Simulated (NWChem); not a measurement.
```csv
,SMILES,formula,geometry optimised at
A,[OH][Ga]([OH])[OH],GaH3O3,PBE0/def2-SVP
B,CCCN,C3H9N,PBE0/def2-SVP
C,C[S][Al]([F])[Cl],CH3AlClFS,PBE0/def2-SVP
D,ClB(C#C)C#C,C4H2BCl,PBE-D3(BJ)/def2-SVP
```

Question: Rank by dipole moment, lowest first, as NWChem gives it at B3LYP/STO-3G. Flexible species stand in one conformer each, which need not be the lowest.

Answer: A (0.00 D), B (1.37 D), D (2.22 D), C (2.83 D)
